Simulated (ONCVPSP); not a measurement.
# Lutetium: generating and testing an ONCV potential

Task: generate the file, and judge it by its errors in other configurations, its logarithmic derivatives, its ghosts and its cutoff.

The numbers are computed with ONCVPSP 4.0.1 (PBE, scalar-relativistic, spin-unpolarised reference atom).

## Step 1: Settings

The settings as typed:

| Quantity | Value |
| --- | --- |
| element | lutetium (Lu, Z = 71) |
| type | optimised norm-conserving Vanderbilt (ONCV) |
| frozen core | [Kr] 4d10 |
| valence charge | 25 |
| reference configuration | 4f14 5s2 5p6 5d1 6s2 |
| partial waves | 5s+6s: rc 2.05 bohr, ncon 5, nbas 9, qcut 4.8 1/bohr, 2 projectors; 5p: rc 1.95 bohr, ncon 4, nbas 7, qcut 7.8 1/bohr, 2 projectors, debl 0.8 Ha; 5d: rc 2.95 bohr, ncon 4, nbas 9, qcut 6.3 1/bohr, 2 projectors, debl 3.4 Ha; 4f: rc 0.75 bohr, ncon 4, nbas 8, qcut 22.1 1/bohr, 2 projectors, debl 1.8 Ha |
| local potential | polynomial inside 0.45 bohr (lpopt 5, dvloc0 -1 Ha) |
| core correction | Teter function, fcfact 5, rcfact 1.25 |

The nodes and maxima of the atom's own shells, from an earlier all-electron run, set the scale for the radii.

All-electron outer shells of the reference configuration (PBE, scalar-relativistic, ld1.x):

```
shell  level (eV)  outermost node (bohr)  outermost maximum (bohr)
   4d     -191.92                   0.23                      0.48
   5s      -61.06                   0.57                      1.04
   5p      -31.66                   0.61                      1.19
   4f       -9.62                      –                      0.47
   6s       -4.66                   1.41                      3.08
   5d       -1.75                   0.68                      1.84
   6p       -1.34                   1.73                      4.26
```

## Step 2: Generating the potential

File Lu.dat:

```
# ATOM AND REFERENCE CONFIGURATION
# atsym  z   nc   nv     iexc    psfile
  Lu 71.00    9    5        4      upf
#
#   n    l    f
    1    0    2.00
    2    0    2.00
    2    1    6.00
    3    0    2.00
    3    1    6.00
    3    2   10.00
    4    0    2.00
    4    1    6.00
    4    2   10.00
    4    3   14.00
    5    0    2.00
    5    1    6.00
    5    2    1.00
    6    0    2.00
#
# PSEUDOPOTENTIAL AND OPTIMIZATION
# lmax
    3
#
#   l,   rc,      ep,       ncon, nbas, qcut
    0    2.05    0.00    5    9    4.80
    1    1.95    0.00    4    7    7.80
    2    2.95    0.00    4    9    6.30
    3    0.75    0.00    4    8   22.10
#
# LOCAL POTENTIAL
# lloc, lpopt,  rc(5),   dvloc0
    4    5    0.45   -1.00
#
# VANDERBILT-KLEINMAN-BYLANDER PROJECTORs
# l, nproj, debl
    0    2    2.50
    1    2    0.80
    2    2    3.40
    3    2    1.80
#
# MODEL CORE CHARGE
# icmod, fcfact, rcfact
    3    5.00    1.25
#
# LOG DERIVATIVE ANALYSIS
# epsh1, epsh2, depsh
   -4.00    5.00    0.02
#
# OUTPUT GRID
# rlmax, drl
    6.00    0.01
#
# TEST CONFIGURATIONS
# ncnf
    4
# nvcnf
#   n    l    f
    5
    4    3   14.00
    5    0    2.00
    5    1    6.00
    5    2    1.00
    6    0    1.00
#
    5
    4    3   14.00
    5    0    2.00
    5    1    6.00
    5    2    1.00
    6    0    0.00
#
    5
    4    3   14.00
    5    0    2.00
    5    1    6.00
    5    2    0.00
    6    0    0.00
#
    5
    4    3   14.00
    5    0    1.00
    5    1    6.00
    5    2    1.00
    6    0    2.00
#
```

Run with:

```sh
$ oncvpsp.x < Lu.dat > Lu.out
```

What the program wrote to Lu.out (without the consistency checks and plot data):

```text
ONCVPSP  (Optimized Norm-Conservinng Vanderbilt PSeudopotential)
scalar-relativistic version 4.0.1

#   n    l    f        energy (Ha)
    1    0    2.00    -2.3242682E+03
    2    0    2.00    -3.9564222E+02
    2    1    6.00    -3.4802735E+02
    3    0    2.00    -8.9661796E+01
    3    1    6.00    -7.5375776E+01
    3    2   10.00    -5.8237787E+01
    4    0    2.00    -1.7849423E+01
    4    1    6.00    -1.3162819E+01
    4    2   10.00    -7.0527453E+00
    4    3   14.00    -3.5366993E-01
    5    0    2.00    -2.2438844E+00
    5    1    6.00    -1.1635432E+00
    5    2    1.00    -6.4294425E-02
    6    0    2.00    -1.7122821E-01

Reference configufation results
  iterations    40
  all-electron total energy (Ha)   -1.45633443D+04

Begin loop to  construct optimized pseudo wave functions
and semi-local pseudopoentials for all angular momenta

Calculating optimized projector #   1

 for l=   0

    Fraction of norm inside rc  0.972478
    Optimizing pswf for qcut=   4.80 a_B^-1,  ecut=  11.51 Ha
    Residual kinetic energy error=  5.11D-04 Ha

    Energy error per electron        Cutoff
         Ha          eV             Ha
         0.01000     0.27211        4.19
         0.00100     0.02721       10.37
         0.00010     0.00272       43.92
         0.00001     0.00027       55.34

Calculating optimized projector #   2

 for l=   0

    Fraction of norm inside rc  0.076394
    Optimizing pswf for qcut=   4.80 a_B^-1,  ecut=  11.51 Ha
    Residual kinetic energy error=  3.30D-04 Ha

    Energy error per electron        Cutoff
         Ha          eV             Ha
         0.01000     0.27211        3.29
         0.00100     0.02721        9.46
         0.00010     0.00272       19.57
         0.00001     0.00027       58.14

WARNING wellstate: negative energy specified for n= 6 l=  1
WARNING scattering state with energy  0.25000000
WARNING will be used for the first projector

   Wellstate for l =  1  n =  6
     eigenvalue =   0.2500
     asymptotic potential =   0.7500
     half-point radius =  3.9148

Calculating optimized projector #   1

 for l=   1

    Fraction of norm inside rc  0.869878
    Optimizing pswf for qcut=   7.79 a_B^-1,  ecut=  30.34 Ha
    Residual kinetic energy error=  9.64D-08 Ha

    Energy error per electron        Cutoff
         Ha          eV             Ha
         0.01000     0.27211        6.99
         0.00100     0.02721       15.73
         0.00010     0.00272       20.74
         0.00001     0.00027       24.29

Calculating optimized projector #   2

 for l=   1

    Fraction of norm inside rc  0.095130
    Optimizing pswf for qcut=   7.79 a_B^-1,  ecut=  30.34 Ha
    Residual kinetic energy error=  1.57D-07 Ha

    Energy error per electron        Cutoff
         Ha          eV             Ha
         0.01000     0.27211        6.22
         0.00100     0.02721       14.69
         0.00010     0.00272       20.95
         0.00001     0.00027       25.08

   Wellstate for l =  2  n =  9
     eigenvalue =   3.3357
     asymptotic potential =   3.8357
     half-point radius =  5.4279

Calculating optimized projector #   1

 for l=   2

    Fraction of norm inside rc  0.606276
    Optimizing pswf for qcut=   6.30 a_B^-1,  ecut=  19.82 Ha
    Residual kinetic energy error=  1.05D-09 Ha

    Energy error per electron        Cutoff
         Ha          eV             Ha
         0.01000     0.27211        7.04
         0.00100     0.02721        9.82
         0.00010     0.00272       12.16
         0.00001     0.00027       14.11

Calculating optimized projector #   2

 for l=   2

    Fraction of norm inside rc  0.150373
    Optimizing pswf for qcut=   6.30 a_B^-1,  ecut=  19.82 Ha
    Residual kinetic energy error=  4.40D-08 Ha

    Energy error per electron        Cutoff
         Ha          eV             Ha
         0.01000     0.27211       10.16
         0.00100     0.02721       12.60
         0.00010     0.00272       14.39
         0.00001     0.00027       16.05

   Wellstate for l =  3  n =  5
     eigenvalue =   1.4463
     asymptotic potential =   1.9463
     half-point radius =  2.8473

Calculating optimized projector #   1

 for l=   3

    Fraction of norm inside rc  0.639812
    Optimizing pswf for qcut=  22.11 a_B^-1,  ecut= 244.40 Ha
    Residual kinetic energy error=  3.39D-05 Ha

    Energy error per electron        Cutoff
         Ha          eV             Ha
         0.01000     0.27211      189.03
         0.00100     0.02721      213.69
         0.00010     0.00272      233.60
         0.00001     0.00027      465.51

Calculating optimized projector #   2

 for l=   3

    Fraction of norm inside rc  0.049532
    Optimizing pswf for qcut=  22.11 a_B^-1,  ecut= 244.40 Ha
    Residual kinetic energy error=  5.24D-06 Ha

    Energy error per electron        Cutoff
         Ha          eV             Ha
         0.01000     0.27211      161.37
         0.00100     0.02721      194.55
         0.00010     0.00272      219.55
         0.00001     0.00027      238.87

Construct Vanderbilt / Kleinmman-Bylander projectors

B matrix Hermiticity error, ll=   0
   1   2    2.0856E-04

  Orthonormal projector coefficients  4.8363E+01  1.6422E+00

B matrix Hermiticity error, ll=   1
   1   2    1.6449E-04

  Orthonormal projector coefficients  2.4436E+01  1.0330E+00

B matrix Hermiticity error, ll=   2
   1   2   -1.1161E-04

  Orthonormal projector coefficients -1.4007E+03  3.0924E+00

B matrix Hermiticity error, ll=   3
   1   2    4.9422E-04

  Orthonormal projector coefficients -1.9197E+01 -1.2364E+01

Model core correction analysis
  based on d2Exc/dn_idn_j

d2excae - all-electron derivatives

   -2.129007D-02   -1.184412D-02   -8.621215D-03   -2.301615D-03
   -9.829839D-04
   -1.184394D-02   -2.695357D-02   -2.347903D-02   -6.915277D-03
   -1.478059D-03
   -8.621066D-03   -2.347898D-02   -2.416777D-02   -1.055318D-02
   -2.774342D-03
   -2.301555D-03   -6.915169D-03   -1.055314D-02   -1.740342D-02
   -1.771446D-02
   -9.828849D-04   -1.477769D-03   -2.773641D-03   -1.771057D-02
   -2.622847D-02

d2excps - pseudofunction derivatives with no core correction

   -4.062105D-02   -1.985883D-02   -1.119656D-02   -2.342464D-03
   -1.573905D-03
   -1.985890D-02   -2.375681D-02   -2.191316D-02   -6.656479D-03
   -1.370286D-03
   -1.119645D-02   -2.191300D-02   -2.428594D-02   -1.070105D-02
   -2.708507D-03
   -2.342404D-03   -6.656348D-03   -1.070101D-02   -1.762535D-02
   -1.772772D-02
   -1.573822D-03   -1.370017D-03   -2.707807D-03   -1.772385D-02
   -2.621948D-02

rms 2nd derivative error    4.610966E-03

rmatch, rhocmatch    0.7188   34.4062

Teter function model core charge with specified parameters

d2excps - pseudofunction derivatives with core correction

   -2.972235D-02   -1.592624D-02   -9.990166D-03   -2.284330D-03
   -1.250704D-03
   -1.592617D-02   -2.207117D-02   -2.103574D-02   -6.610355D-03
   -1.245635D-03
   -9.990026D-03   -2.103557D-02   -2.385068D-02   -1.068378D-02
   -2.642870D-03
   -2.284269D-03   -6.610217D-03   -1.068373D-02   -1.762790D-02
   -1.772309D-02
   -1.250608D-03   -1.245337D-03   -2.642169D-03   -1.771922D-02
   -2.621007D-02

rms 2nd derivative error    2.405123E-03

Pseudoatom total energy -275.959733

Diagnostic tests using Vanderbilt-Kleinman-Bylander pseudopotentials
  1 or more projectors used as specified by nproj input data

   l    rcore       rmatch      e in        delta e   norm test  slope test

   0   2.0599804   2.1225259  -2.2438844   0.0000061   1.0003681   1.0003565
   0   2.0599804   2.1225259  -0.1712282   0.0000015   1.0000216   1.0000162

   1   1.9520065   2.0112737  -1.1635432  -0.0000013   1.0001183   1.0001247
   1   1.9520065   2.0112737   0.2500000   0.0000087   1.0002723   1.0002723

   2   2.9671528   3.0572420  -0.0642944  -0.0000005   1.0000036   0.9999975
   2   2.9671528   3.0572420   3.3357056   0.0000093   0.9997818   0.9997818

   3   0.7540538   0.7769485  -0.3536699   0.0001424   1.0004755   1.0003056
   3   0.7540538   0.7769485   1.4463301  -0.0001107   1.0008977   1.0008977

 Testing for bound ghosts
   n   l    E NL Schr. Eq   E Basis Diag.   E Cutoff

       0                      -53.284831     82.81  WARNING - GHOST(-)
       0                       -2.868777     82.81  WARNING - GHOST(-)
   1   0       -2.243878       -2.243859     82.81
   2   0       -0.171227       -0.143902     82.81

       1                      -32.680305     58.66  WARNING - GHOST(-)
   2   1       -1.163545       -1.163477     58.66

       2                    -1411.386328     50.30  WARNING - GHOST(-)
   3   2       -0.064295       -0.062589     50.30

   4   3       -0.353528       -0.326957    682.99

 Testing for highly-localized positive-energy ghosts
       l    <radius>/rc     E Basis Diag.   E Cutoff

       2        0.560557        5.058723     50.30  WARNING - GHOST(+)

Test configuration 0

   n   l     f        eae           eps        diff
   1   0  2.0000-2324.26820613
   2   0  2.0000 -395.64221708
   2   1  6.0000 -348.02734846
   3   0  2.0000  -89.66179606
   3   1  6.0000  -75.37577554
   3   2 10.0000  -58.23778677
   4   0  2.0000  -17.84942303
   4   1  6.0000  -13.16281919
   4   2 10.0000   -7.05274527
   4   3 14.0000   -0.35366993   -0.35352757    1.42D-04
   5   0  2.0000   -2.24388440   -2.24387834    6.06D-06
   5   1  6.0000   -1.16354316   -1.16354451   -1.35D-06
   5   2  1.0000   -0.06429442   -0.06429490   -4.73D-07
   6   0  2.0000   -0.17122821   -0.17122674    1.47D-06

    Total energies and differences
      AE_ref= -1.45633443D+04  AE_tst= -1.45633443D+04  dif=  0.00D+00
      PS_ref= -2.75959733D+02  PS_tst= -2.75959733D+02  dif=  1.02D-12
      PSP excitation error= -1.02D-12

Test configuration 1

   n   l     f        eae           eps        diff
   1   0  2.0000-2324.51635311
   2   0  2.0000 -395.88900639
   2   1  6.0000 -348.27421229
   3   0  2.0000  -89.90819034
   3   1  6.0000  -75.62217856
   3   2 10.0000  -58.48417305
   4   0  2.0000  -18.09594391
   4   1  6.0000  -13.40936529
   4   2 10.0000   -7.29926503
   4   3 14.0000   -0.60010037   -0.60134488   -1.24D-03
   5   0  2.0000   -2.49061525   -2.49092519   -3.10D-04
   5   1  6.0000   -1.41031480   -1.41019794    1.17D-04
   5   2  1.0000   -0.28920603   -0.28911171    9.43D-05
   6   0  1.0000   -0.37522948   -0.37526601   -3.65D-05

    Total energies and differences
      AE_ref= -1.45633443D+04  AE_tst= -1.45630736D+04  dif=  2.71D-01
      PS_ref= -2.75959733D+02  PS_tst= -2.75688938D+02  dif=  2.71D-01
      PSP excitation error= -8.60D-05

Test configuration 2

   n   l     f        eae           eps        diff
   1   0  2.0000-2324.81237825
   2   0  2.0000 -396.18303970
   2   1  6.0000 -348.56837581
   3   0  2.0000  -90.20111884
   3   1  6.0000  -75.91512588
   3   2 10.0000  -58.77716856
   4   0  2.0000  -18.38923957
   4   1  6.0000  -13.70277486
   4   2 10.0000   -7.59274822
   4   3 14.0000   -0.89339711   -0.89640966   -3.01D-03
   5   0  2.0000   -2.78461510   -2.78516815   -5.53D-04
   5   1  6.0000   -1.70270275   -1.70243826    2.64D-04
   5   2  1.0000   -0.55354634   -0.55327722    2.69D-04

    Total energies and differences
      AE_ref= -1.45633443D+04  AE_tst= -1.45625856D+04  dif=  7.59D-01
      PS_ref= -2.75959733D+02  PS_tst= -2.75200724D+02  dif=  7.59D-01
      PSP excitation error= -3.06D-04

Test configuration 3

psatom: WARNING lschvkbb convergence error n,l,iter=   3   2   3
ea(ii),et,emin,emax -6.429490E-02 -7.072439E-02 -7.072439E-02 -7.072439E-02
run_config: WARNING for fully non-local PS atom, stg. 1
 WARNING no output for configuration 4

Test configuration 4

   n   l     f        eae           eps        diff
   1   0  2.0000-2324.78657170
   2   0  2.0000 -396.14175654
   2   1  6.0000 -348.52844527
   3   0  2.0000  -90.14562336
   3   1  6.0000  -75.85987393
   3   2 10.0000  -58.72297422
   4   0  2.0000  -18.34035357
   4   1  6.0000  -13.65563770
   4   2 10.0000   -7.54677645
   4   3 14.0000   -0.83902393   -0.85561880   -1.66D-02
   5   0  1.0000   -2.70637987   -2.71403090   -7.65D-03
   5   1  6.0000   -1.59953645   -1.60193314   -2.40D-03
   5   2  1.0000   -0.39558213   -0.39373132    1.85D-03
   6   0  2.0000   -0.42985253   -0.43018557   -3.33D-04

    Total energies and differences
      AE_ref= -1.45633443D+04  AE_tst= -1.45608797D+04  dif=  2.46D+00
      PS_ref= -2.75959733D+02  PS_tst= -2.73489666D+02  dif=  2.47D+00
      PSP excitation error= -5.43D-03
```

Run time: 6.3 s. Hardware: 1 thread, shared host.

The projector energies used in the p channel were -1.164, 0.250 Ha; the program set a typed value aside.

All-electron and pseudo partial waves u(r) = r·R(r), from the program's wave files:

| r (bohr) | 5p AE | 5p PS | 5s AE | 5s PS |
| --- | --- | --- | --- | --- |
| 0.148 | 0.3241 | 0.0320 | 0.3834 | 0.2099 |
| 0.295 | -0.2636 | 0.1249 | -0.3546 | 0.4007 |
| 0.443 | -0.4603 | 0.2692 | -0.4901 | 0.5814 |
| 0.590 | -0.0657 | 0.4435 | 0.1078 | 0.7380 |
| 0.738 | 0.4074 | 0.6241 | 0.6820 | 0.8571 |
| 0.885 | 0.7423 | 0.7799 | 0.9984 | 0.9264 |
| 1.033 | 0.9205 | 0.8887 | 1.0920 | 0.9453 |
| 1.180 | 0.9751 | 0.9365 | 1.0448 | 0.9193 |
| 1.328 | 0.9495 | 0.9253 | 0.9261 | 0.8534 |
| 1.475 | 0.8781 | 0.8679 | 0.7834 | 0.7545 |
| 1.623 | 0.7843 | 0.7816 | 0.6408 | 0.6338 |
| 1.770 | 0.6846 | 0.6842 | 0.5130 | 0.5122 |
| 1.918 | 0.5869 | 0.5868 | 0.4034 | 0.4032 |
| 2.065 | 0.4974 | 0.4973 | 0.3138 | 0.3137 |
| 2.213 | 0.4171 | 0.4170 | 0.2414 | 0.2413 |
| 2.360 | 0.3477 | 0.3476 | 0.1847 | 0.1847 |
| 2.508 | 0.2879 | 0.2878 | 0.1403 | 0.1402 |
| 2.655 | 0.2377 | 0.2376 | 0.1063 | 0.1062 |
| 2.802 | 0.1956 | 0.1955 | 0.0802 | 0.0802 |
| 2.950 | 0.1603 | 0.1602 | 0.0603 | 0.0602 |
| 3.098 | 0.1310 | 0.1310 | 0.0452 | 0.0452 |
| 3.245 | 0.1071 | 0.1070 | 0.0338 | 0.0338 |
| 3.393 | 0.0872 | 0.0872 | 0.0253 | 0.0253 |
| 3.540 | 0.0710 | 0.0710 | 0.0189 | 0.0189 |
| 3.688 | 0.0577 | 0.0576 | 0.0140 | 0.0140 |
| 3.835 | 0.0468 | 0.0468 | 0.0105 | 0.0104 |

Densities times 4π (e/bohr³); a dash where the program caps the true core:

| r (bohr) | pseudo valence | true core | model core |
| --- | --- | --- | --- |
| 0.148 | 11.78 | – | 157.8 |
| 0.443 | 128.3 | 237 | 78.24 |
| 0.738 | 31.89 | 29.21 | 17.19 |
| 1.033 | 12.26 | 2.078 | 1.133 |
| 1.328 | 5.531 | 0.1476 | 0.0005208 |
| 1.623 | 2.353 | 0.01117 | 0.001585 |
| 1.918 | 0.981 | 0.0008879 | 0.0001427 |
| 2.213 | 0.456 | 7.379e-05 | 2.764e-06 |
| 2.508 | 0.2507 | 6.383e-06 | 1.245e-05 |
| 2.802 | 0.1603 | 5.574e-07 | 0 |
| 3.098 | 0.1117 | 7.866e-08 | 0 |
| 3.393 | 0.08087 | 0 | 0 |
| 3.688 | 0.05907 | 0 | 0 |

## Step 3: The configuration tests of the same run

1 test gave no usable energy difference (4f14 5s2 5p6 5d0 6s0).

The tests as a table, with energies relative to 4f14 5s2 5p6 5d1 6s2.

| valence configuration | charge | ΔE all-electron (eV) | error AE − PS (meV) |
| --- | --- | --- | --- |
| 4f14 5s2 5p6 5d1 6s1 | +1 | 7.366 | -2.3 |
| 4f14 5s2 5p6 5d1 6s0 | +2 | 20.645 | -8.3 |
| 4f14 5s1 5p6 5d1 6s2 | +1 | 67.066 | -148 |

## Step 4: Logarithmic derivatives

Taken from the files of the generation run. The phase is arctan(r·R′/R) of the radial function R, unwrapped, with energies in Ha. A pole is an energy at which the radial function vanishes at the test radius. The pseudo phase is shifted by a multiple of π to meet the all-electron one at the reference energy. Levels narrower than the energy grid can be missing from the poles. Where the grid stepped over a known ghost or core level, its pole and its step of π were put in at the level's energy. The last column is the largest difference on the grid between −0.5 and +0.5 Ha.

```tsv
channel	radius (bohr)	reference (Ha)	poles AE	poles PS	window around the reference with phases within 0.05 rad (Ha)	largest difference near zero (rad)
s	2.08	-0.17	-2.07, 3.76	-2.87, -2.07, 3.77	above -2.8	0.001
p	1.98	-1.16	-0.62	-0.62	the whole range	0.000
d	3.00	-0.06	0.22, 2.61	0.23, 2.61	below 4.1	0.001
f	0.76	-0.35	3.72	3.72	the whole range	0.000
```

Phases (rad) along the scan:

| E (Ha) | s AE | s PS | p AE | p PS |
| --- | --- | --- | --- | --- |
| -3.98 | 1.308 | 4.450 | 1.306 | 1.306 |
| -3.50 | 1.260 | 4.401 | 1.269 | 1.269 |
| -3.02 | 1.152 | 4.288 | 1.212 | 1.212 |
| -2.54 | 0.378 | 0.386 | 1.107 | 1.107 |
| -2.06 | -1.577 | -1.577 | 0.832 | 0.832 |
| -1.58 | -1.769 | -1.769 | -0.354 | -0.354 |
| -1.10 | -1.885 | -1.885 | -1.327 | -1.327 |
| -0.62 | -2.036 | -2.036 | -1.571 | -1.571 |
| -0.14 | -2.332 | -2.332 | -1.696 | -1.696 |
| 0.34 | -3.071 | -3.070 | -1.804 | -1.804 |
| 0.82 | -3.948 | -3.946 | -1.944 | -1.945 |
| 1.30 | -4.319 | -4.318 | -2.207 | -2.208 |
| 1.78 | -4.481 | -4.480 | -2.874 | -2.878 |
| 2.26 | -4.570 | -4.569 | -3.833 | -3.840 |
| 2.74 | -4.629 | -4.628 | -4.259 | -4.265 |
| 3.22 | -4.673 | -4.671 | -4.435 | -4.440 |
| 3.70 | -4.708 | -4.707 | -4.529 | -4.535 |
| 4.18 | -4.741 | -4.740 | -4.589 | -4.595 |
| 4.66 | -4.774 | -4.774 | -4.631 | -4.639 |

## Step 5: Convergence and ghost test

Read off the output, the cutoffs (Ha) at which the residual kinetic energy of the hardest occupied pseudo-wave falls to 1 and 0.1 mHa per electron: 214 Ha and 234 Ha.

The program's own ghost test: GHOST(-) flagged for s at -1450.0 eV, s at -78.1 eV, p at -889.3 eV, d at -38405.8 eV; GHOST(+) flagged for d at 137.7 eV.

Cutoff (Ha) at which the first wave of each channel reaches a given error (Ha per electron):

| error | s | p | d | f |
| --- | --- | --- | --- | --- |
| 1.0e-02 | 4.2 | 7.0 | 7.0 | 189.0 |
| 3.2e-03 | 8.2 | 9.5 | 8.5 | 202.2 |
| 1.0e-03 | 10.4 | 15.7 | 9.8 | 213.7 |
| 3.2e-04 | 16.8 | 18.5 | 11.0 | 223.9 |
| 1.0e-04 | 43.9 | 20.7 | 12.2 | 233.6 |
| 3.2e-05 | 50.9 | 22.5 | 13.2 | 249.1 |
| 1.0e-05 | 55.3 | 24.3 | 14.1 | 465.5 |

## Step 6: What came out

```
                                                quantity                                                                 value
  cutoffs for 1 and 0.1 mHa per electron, occupied waves                                                     214 Ha and 234 Ha
                                            bound ghosts  s at -1449.95 eV, s at -78.06 eV, p at -889.28 eV, d at -38405.78 eV
                                          GHOST(+) flags                                                           d at 138 eV
                            largest test error (AE − PS)                  -148 meV, for 4f14 5s1 5p6 5d1 6s2 (1 test unsolved)
largest phase difference near zero energy, channels read                                                             0.001 rad
 rms error of d²Exc/dn², without and with the model core                                                     4.61 and 2.41 mHa
                 projector energies reset by the program                                                   p: -1.164, 0.250 Ha
```

A bound ghost (s, p, d) makes it unfit for use: electrons can fall into a state that the atom doesn't have. The worst unpolarised test, 4f14 5s1 5p6 5d1 6s2, is off by 148 meV on 67.1 eV; by total energies transferability rates as fair for so large an energy. That test lies far up in energy; among those under 40 eV, nearer to bonding, the largest error is 8.3 meV. Of the tests 1 gave no usable energy difference, which is a warning in itself. It counts as very hard, with 214 Ha needed at the looser tolerance. At the looser tolerance the 4f wave is the slowest; 5p needs 16 Ha. Near zero energy the phases of the channels with partial waves agree within 0.001 rad. The pseudo curves have a pole with no partner nearby in the atom's: s at -2.87 Ha. The program also flags highly localised states, GHOST(+) (d).
